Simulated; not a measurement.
# 3 CS2 + 3 H2O in a periodic box: molecular dynamics, part 2 of 3

The plan is to see how the packed molecules move, order and perhaps react. The start is relaxed first. Runs: 250 steps of 0.5 fs under a Langevin thermostat at 700 K; 330 steps of 0.5 fs under a Langevin thermostat at 700 K. The molecules were packed at random to 0.925 g/cm³.

DFT PBE+D3(BJ), plane waves, PAW, scalar-relativistic, no spin polarisation.

### Step 6. Frames from the trajectory

Positions (Å) and forces (eV/Å):

```xyz
18
Lattice="7.974 0.000 0.000 0.000 7.974 0.000 0.000 0.000 7.974" Properties=species:S:1:pos:R:3:forces:R:3 pbc="T T T" time_fs=21.0 T=702 dE=0.4085
S     7.354    6.833    5.740   -0.482   -0.028    0.086
C     7.534    7.336    4.276    0.113   -0.268    1.730
S     7.906    7.936    2.922    0.202    0.641   -1.916
S     3.460    2.897   -0.205    0.685   -1.502    0.135
C     4.166    1.491    0.113   -0.471    1.021    0.125
S     4.893    0.159    0.509   -0.341    0.422   -0.206
S     8.224    5.016    0.316    1.093    0.777   -1.289
C     7.497    4.197    1.367   -1.774   -0.888    2.755
S     6.680    3.557    2.593    0.672    0.271   -1.288
O     1.141    4.526    4.601    2.337   -1.020   -1.750
H     0.283    4.633    4.206   -1.243    0.143   -0.265
H     1.648    4.193    3.768   -0.879    0.658    2.006
O     3.150    7.017    5.553   -0.059    1.226    1.237
H     2.895    7.939    5.824    0.328   -0.985   -0.150
H     2.973    7.032    4.619   -0.251   -0.207   -1.033
O     7.465    2.082    7.498   -0.775   -0.738   -2.243
H     6.488    2.300    7.308    1.977   -0.569    0.106
H     7.829    1.651    6.632   -1.133    1.046    1.959
18
Lattice="7.974 0.000 0.000 0.000 7.974 0.000 0.000 0.000 7.974" Properties=species:S:1:pos:R:3:forces:R:3 pbc="T T T" time_fs=41.5 T=707 dE=0.4854
S     7.298    7.009    5.735   -0.611    0.163   -0.852
C     7.462    7.378    4.203    0.281   -0.414    2.812
S     7.982    7.831    2.847    0.200    0.587   -2.101
S     3.344    2.726   -0.248   -0.342    0.754   -0.419
C     4.153    1.466    0.130   -0.534    0.364    0.151
S     4.880    0.196    0.608    0.766   -1.103    0.305
S     8.150    5.128    0.248    0.779    0.510   -0.678
C     7.580    4.270    1.389   -1.560   -0.739    1.998
S     6.820    3.572    2.607    0.652    0.376   -1.178
O     1.116    4.506    4.571   -1.151    2.653    1.705
H     0.227    5.029    4.688    2.102   -1.556   -0.486
H     0.962    3.750    4.038   -0.716   -1.209   -1.003
O     3.088    7.050    5.659    1.055   -1.773   -3.703
H     2.701    7.704    6.164   -1.459    2.470    1.947
H     2.867    7.328    4.707    0.395   -0.669    1.794
O     7.547    2.096    7.603    0.395    0.005   -0.403
H     6.590    1.906    7.624    0.307    0.323   -0.286
H     7.731    2.881    7.032   -0.559   -0.740    0.396
18
Lattice="7.974 0.000 0.000 0.000 7.974 0.000 0.000 0.000 7.974" Properties=species:S:1:pos:R:3:forces:R:3 pbc="T T T" time_fs=62.5 T=873 dE=0.4086
S     7.205    7.162    5.655    0.334    0.589   -1.392
C     7.638    7.557    4.162   -0.703   -0.799    2.260
S     8.037    7.856    2.710    0.324    0.440   -0.909
S     3.240    2.543   -0.339   -0.530    0.459   -0.399
C     4.036    1.298    0.098    1.244   -1.125    0.914
S     4.952    0.121    0.662   -0.792    0.674   -0.503
S     8.131    5.126    0.212    0.341    0.729   -0.219
C     7.495    4.391    1.425   -0.510   -0.623    1.458
S     6.882    3.606    2.639    0.036    0.557   -0.774
O     1.109    4.454    4.601    0.327    0.791    0.545
H     0.848    5.167    5.257   -0.032   -1.395   -0.915
H     0.495    3.698    4.609   -0.038    0.572    0.511
O     2.984    7.125    5.574    1.540   -0.878   -0.058
H     2.412    7.268    6.313   -0.883    0.458    0.578
H     2.615    7.511    4.789   -0.654    0.458   -0.497
O     7.588    2.195    7.690    4.066    1.292    1.331
H     6.834    1.833    7.369   -3.895   -1.737   -1.614
H     7.490    3.163    7.718   -0.176   -0.462   -0.317
18
Lattice="7.974 0.000 0.000 0.000 7.974 0.000 0.000 0.000 7.974" Properties=species:S:1:pos:R:3:forces:R:3 pbc="T T T" time_fs=83.5 T=737 dE=0.5024
S     7.210    7.334    5.486    0.251    0.189    0.442
C     7.852    7.709    4.113   -0.854   -0.324   -1.004
S     8.149    7.913    2.584    0.520    0.292    0.576
S     3.168    2.372   -0.439   -0.710    0.796   -0.502
C     4.078    1.235    0.040    0.619   -0.700    0.644
S     5.003    0.123    0.643    0.001   -0.120   -0.124
S     8.183    5.146    0.163   -0.822    0.078    0.930
C     7.418    4.499    1.408    0.581   -1.426    1.029
S     6.964    3.596    2.648    0.148    1.672   -1.783
O     1.107    4.404    4.692   -0.910   -1.321    1.018
H     1.723    5.028    5.114   -0.054   -0.364    0.314
H     0.719    3.767    5.395    1.184    1.605   -1.253
O     2.894    7.172    5.484    1.193    0.132    0.535
H     2.312    6.812    6.167   -0.455    0.105   -0.529
H     2.553    7.136    4.587   -0.714   -0.203    0.013
O     7.568    2.179    7.726    0.165   -2.355    0.292
H     7.090    1.455    7.232    0.437    1.418    0.209
H     7.486    3.051    7.359   -0.579    0.525   -0.807
18
Lattice="7.974 0.000 0.000 0.000 7.974 0.000 0.000 0.000 7.974" Properties=species:S:1:pos:R:3:forces:R:3 pbc="T T T" time_fs=104.0 T=654 dE=0.2491
S     7.308    7.467    5.336   -0.482   -0.438    0.617
C     7.825    7.626    3.882   -0.433    0.282    1.159
S     8.333    7.973    2.488    0.703    0.247   -1.780
S     3.065    2.244   -0.484   -1.040    1.196   -0.625
C     4.039    1.165   -0.028    1.787   -2.205    1.345
S     5.015    0.051    0.578   -0.910    0.912   -0.668
S     8.199    5.244    0.215    0.455    0.644   -0.838
C     7.565    4.483    1.405   -0.195   -0.531    0.400
S     6.980    3.645    2.558   -0.322   -0.066    0.457
O     1.097    4.488    4.800    0.567   -0.601   -0.318
H     1.804    3.940    4.368   -0.712    0.531    0.583
H     0.901    4.034    5.640    0.165    0.023   -0.176
O     2.732    7.152    5.408   -0.130    0.285   -1.105
H     1.934    7.006    5.940    0.011   -0.065   -0.197
H     2.383    7.238    4.474    0.400   -0.210    1.312
O     7.413    2.011    7.797   -0.157   -2.407   -0.421
H     7.150    1.097    7.361    0.556    2.918    0.653
H     7.350    2.757    7.180   -0.262   -0.516   -0.398
18
Lattice="7.974 0.000 0.000 0.000 7.974 0.000 0.000 0.000 7.974" Properties=species:S:1:pos:R:3:forces:R:3 pbc="T T T" time_fs=125.0 T=784 dE=0.2406
S     7.280    7.446    5.230    0.381    0.236   -2.249
C     7.823    7.696    3.731    0.563    0.331   -0.036
S     8.493    8.008    2.290   -1.173   -0.361    2.359
S     2.986    2.178   -0.500   -1.433    1.414   -0.622
C     3.993    1.112   -0.097    2.079   -2.261    1.175
S     5.037    0.030    0.426   -0.965    0.716   -0.464
S     8.205    5.447    0.249    0.274   -0.370   -0.383
C     7.675    4.440    1.314   -0.423    0.500    0.548
S     7.009    3.664    2.494    0.053   -0.272   -0.206
O     0.971    4.530    4.811    0.325    0.121    0.481
H     0.778    3.723    4.303    0.363    0.016    0.279
H     1.750    4.379    5.399   -0.600   -0.100   -0.700
O     2.675    7.174    5.351    0.129    0.054    0.972
H     1.996    7.516    5.972    0.375   -0.164   -0.536
H     2.337    7.381    4.476   -0.270    0.044   -0.370
O     7.385    1.854    7.799    0.015    1.657   -0.135
H     7.116    1.178    7.163   -0.224    0.149   -0.371
H     7.030    2.744    7.478    0.529   -1.710    0.258
```

Reading of run 1. Against a set 700 K the second half averages 733 K with a spread of 79 K (in equilibrium 18 atoms would scatter by about 135 K, over a far longer run). Over the second half H atoms stand 1.6 Å (root mean square) from where they began, and the farthest move is 2.1 Å.

### Step 7. Run 2

330 steps of 0.5 fs under a Langevin thermostat at 700 K, starting from the last frame of an earlier run, with new velocities.

Contents of input.yaml:

```yaml
accuracy: low
crystal:
  lattice:
    - [7.973873, 0.0, 0.0]
    - [0.0, 7.973873, 0.0]
    - [0.0, 0.0, 7.973873]
  atoms:
    - { symbol: S, position: [0.91296033, 0.93373146, 0.65587499] }
    - { symbol: C, position: [0.98103152, 0.96519692, 0.46795013] }
    - { symbol: S, position: [1.06508964, 1.00421832, 0.2872152] }
    - { symbol: S, position: [0.37451472, 0.27311821, -0.06264576] }
    - { symbol: C, position: [0.50081358, 0.13945618, -0.01209814] }
    - { symbol: S, position: [0.63172229, 0.00374065, 0.05335629] }
    - { symbol: S, position: [1.02891996, 0.68315218, 0.03124107] }
    - { symbol: C, position: [0.96248281, 0.55681256, 0.16474875] }
    - { symbol: S, position: [0.87896848, 0.45946835, 0.31274704] }
    - { symbol: O, position: [0.12180498, 0.56813014, 0.60337981] }
    - { symbol: H, position: [0.09761629, 0.46683454, 0.53964508] }
    - { symbol: H, position: [0.21942914, 0.5491135, 0.67713628] }
    - { symbol: O, position: [0.3354708, 0.8996664, 0.67105992] }
    - { symbol: H, position: [0.25034216, 0.94260589, 0.74898085] }
    - { symbol: H, position: [0.29303223, 0.92563488, 0.56132669] }
    - { symbol: O, position: [0.92618006, 0.23245319, 0.97805647] }
    - { symbol: H, position: [0.89244869, 0.14775955, 0.8983409] }
    - { symbol: H, position: [0.88167827, 0.34408725, 0.93784275] }
basis:
  ecutwfc: 420.0
kpoints:
  mp_grid: { grid: [1, 1, 1] }
hamiltonian:
  xc: pbe
  dispersion: d3bj
scf:
  occupations: { method: fermi_dirac, width: 0.05 }
  lower_state_search: "off"
md:
  timestep: 0.5
  n_steps: 330
  ensemble: nvt_langevin
  temperature: 700.0
  initial_velocities: maxwell_boltzmann
  seed: 922819
  friction: 0.01
```

Command:

```sh
dft run input.yaml --threads 1 --pin off --max-ram 3072MiB --backend cpu --events-out ev --progress --plain --runs-dir out
```

What it wrote (excerpt; [...] marks lines left out):

```text
Warning: md: disabling space-group detection — thermal motion breaks the input geometry's symmetry, so no spatial operation reduces the k-mesh or symmetrises the density; time reversal is kept, so that k and −k are solved as one point where they differ and the mesh holds both, and exact [...]
Warning: RAYON_NUM_THREADS=1 ignored (pool sized by the plan → 1); use --threads N
[...]
Pseudopotentials: kind: paw
Pseudopotential: S, paw, valence charge 6, recommended cutoff 420 eV (normal), S.paw
Pseudopotential: C, paw, valence charge 4, recommended cutoff 420 eV (normal), C.paw
[...]
md step     4: t =     2.00 fs  T =   625.7 K  F+E_penalty+E_count = -7960.67436731 eV  E_kin = 1.455864 eV  (9 SCF iters)
[...]
md step     8: t =     4.00 fs  T =   629.9 K  F+E_penalty+E_count = -7960.76702164 eV  E_kin = 1.465473 eV  (6 SCF iters)
[...]
md step    12: t =     6.00 fs  T =   532.4 K  F+E_penalty+E_count = -7960.58582135 eV  E_kin = 1.238663 eV  (6 SCF iters)
[...]
md step    14: t =     7.00 fs  T =   511.4 K  F+E_penalty+E_count = -7960.48639098 eV  E_kin = 1.189918 eV  (6 SCF iters)
md step    15: t =     7.50 fs  T =   502.2 K  F+E_penalty+E_count = -7960.47695516 eV  E_kin = 1.168484 eV  (6 SCF iters)
```

### Step 8. More of the same log: dynamics from the last frame of the run before

Output, continued (excerpt; [...] marks lines left out):

```text
md step    16: t =     8.00 fs  T =   516.3 K  F+E_penalty+E_count = -7960.49895242 eV  E_kin = 1.201237 eV  (6 SCF iters)
[...]
md step    30: t =    15.00 fs  T =   570.7 K  F+E_penalty+E_count = -7960.69369796 eV  E_kin = 1.327948 eV  (8 SCF iters)
[...]
md step    44: t =    22.00 fs  T =   443.8 K  F+E_penalty+E_count = -7960.53765105 eV  E_kin = 1.032677 eV  (6 SCF iters)
[...]
  atom   3  S      0.91690592     0.86333562    -2.50690979
  atom   4  S      2.41848833    -1.67630405     1.21189580
  atom   5  C     -2.19177811     1.01698645    -0.41180027
  atom   6  S     -0.08798062     0.65103803    -0.73575062
  atom   7  S     -0.92665397    -0.32194146     0.79451301
  atom   8  C      0.55994462     0.53393365     0.20196367
[...]
--- Band table (eV) ---
[...]
--- MD trajectory: 330 steps, t = 0.0 → 165.0 fs ---
  final state: T = 676.8 K   F+E_penalty+E_count = -7960.53160731 eV   E_kin = 1.574763 eV
```

Run time: 20 min. Hardware: 1 thread of Arm Neoverse N1, shared host; peak memory 0.55 GiB.

### Step 9. The trajectory

The trajectory, every 13 steps (energies from step 0); msd is the mean square displacement from the start, the centre of mass held:

```
time (fs)  T (K)  potential energy change (meV/atom)  msd H (Å²)  msd O (Å²)  msd S (Å²)  msd C (Å²)
      0.0    661                                 0.0       0.000       0.000       0.000       0.000
      6.5    511                                11.4       0.061       0.003       0.002       0.007
     13.0    584                                 3.2       0.191       0.010       0.005       0.023
     19.5    505                                 5.6       0.383       0.021       0.009       0.041
     26.0    455                                12.5       0.651       0.033       0.013       0.056
     32.5    579                                 1.9       0.970       0.042       0.016       0.075
     39.0    673                                -3.8       1.314       0.056       0.019       0.082
     45.5    714                                 1.4       1.677       0.077       0.027       0.079
     52.0    575                                20.6       1.958       0.106       0.036       0.074
     58.5    695                                -0.8       2.061       0.141       0.046       0.064
     65.0    800                                -6.7       2.146       0.180       0.058       0.046
     71.5    702                                 7.2       2.275       0.222       0.073       0.029
     78.0    699                                21.4       2.288       0.264       0.085       0.018
     84.5    732                                11.5       2.227       0.308       0.095       0.012
     91.0    747                                 2.9       2.144       0.338       0.107       0.012
     97.5    665                                13.5       2.204       0.366       0.118       0.028
    104.0    823                                 5.6       2.139       0.412       0.128       0.061
    110.5    636                                32.1       2.116       0.468       0.140       0.110
    117.0    700                                19.6       2.332       0.495       0.152       0.155
    123.5    605                                16.3       2.363       0.537       0.164       0.180
    130.0    617                                16.3       2.364       0.583       0.179       0.176
    136.5    589                                10.0       2.468       0.627       0.192       0.175
    143.0    458                                21.3       2.567       0.660       0.200       0.175
    149.5    685                                -0.7       2.475       0.704       0.214       0.151
    156.0    633                                12.8       2.338       0.759       0.232       0.125
    162.5    755                                -0.3       2.349       0.808       0.251       0.119
    165.0    677                                11.0       2.464       0.812       0.257       0.122
```

time (fs), T (K) and a bar:
```
      0.0        661 #################
      7.0        511 ###
     14.5        588 ##########
     21.5        486 #
     28.5        569 ########
     36.0        682 ###################
     43.0        675 ##################
     50.0        655 ################
     57.5        586 ##########
     64.5        769 ###########################
     71.5        702 #####################
     79.0        679 ###################
     86.0        799 ##############################
     93.5        775 ############################
    100.5        678 ###################
    107.5        690 ####################
    115.0        721 #######################
    122.0        622 #############
    129.0        639 ###############
    136.5        589 ##########
    143.5        480 
    150.5        672 ##################
    158.0        745 #########################
    165.0        677 ###################
```

Pair distribution over the second half of the run:

```
r (Å)  g S–S  g S–H  g H–H
 0.68   0.00   0.00   0.00
 0.84   0.00   0.00   0.00
 1.00   0.00   0.00   0.00
 1.16   0.00   0.00   0.00
 1.32   0.00   0.00   1.49
 1.48   0.00   0.00  13.14
 1.64   0.00   0.00   6.55
 1.80   0.00   0.00   0.47
 1.96   0.00   0.00   0.00
 2.12   0.00   0.26   0.42
 2.28   0.00   0.62   1.86
 2.44   0.00   0.21   1.23
 2.60   0.00   0.52   1.87
 2.76   0.00   0.81   2.45
 2.92   0.33   1.68   2.77
 3.08   3.40   0.78   1.95
 3.24   1.47   0.61   1.24
 3.40   0.28   0.70   0.65
 3.56   0.99   0.87   0.51
 3.72   0.47   1.32   0.85
 3.88   0.86   2.24   0.84
```

First peaks of g(r) (not always the tallest), and, where a minimum follows, the mean number of second-named atoms round a first-named one up to the next minimum:

```
pair  peak (Å)  height  minimum (Å)  neighbours
 S–S      3.08     3.4         3.40         1.0
 S–H      2.92     1.7         3.32         1.1
 H–H      1.48    13.1         1.96         1.0
```

[end of part 2 of 3]
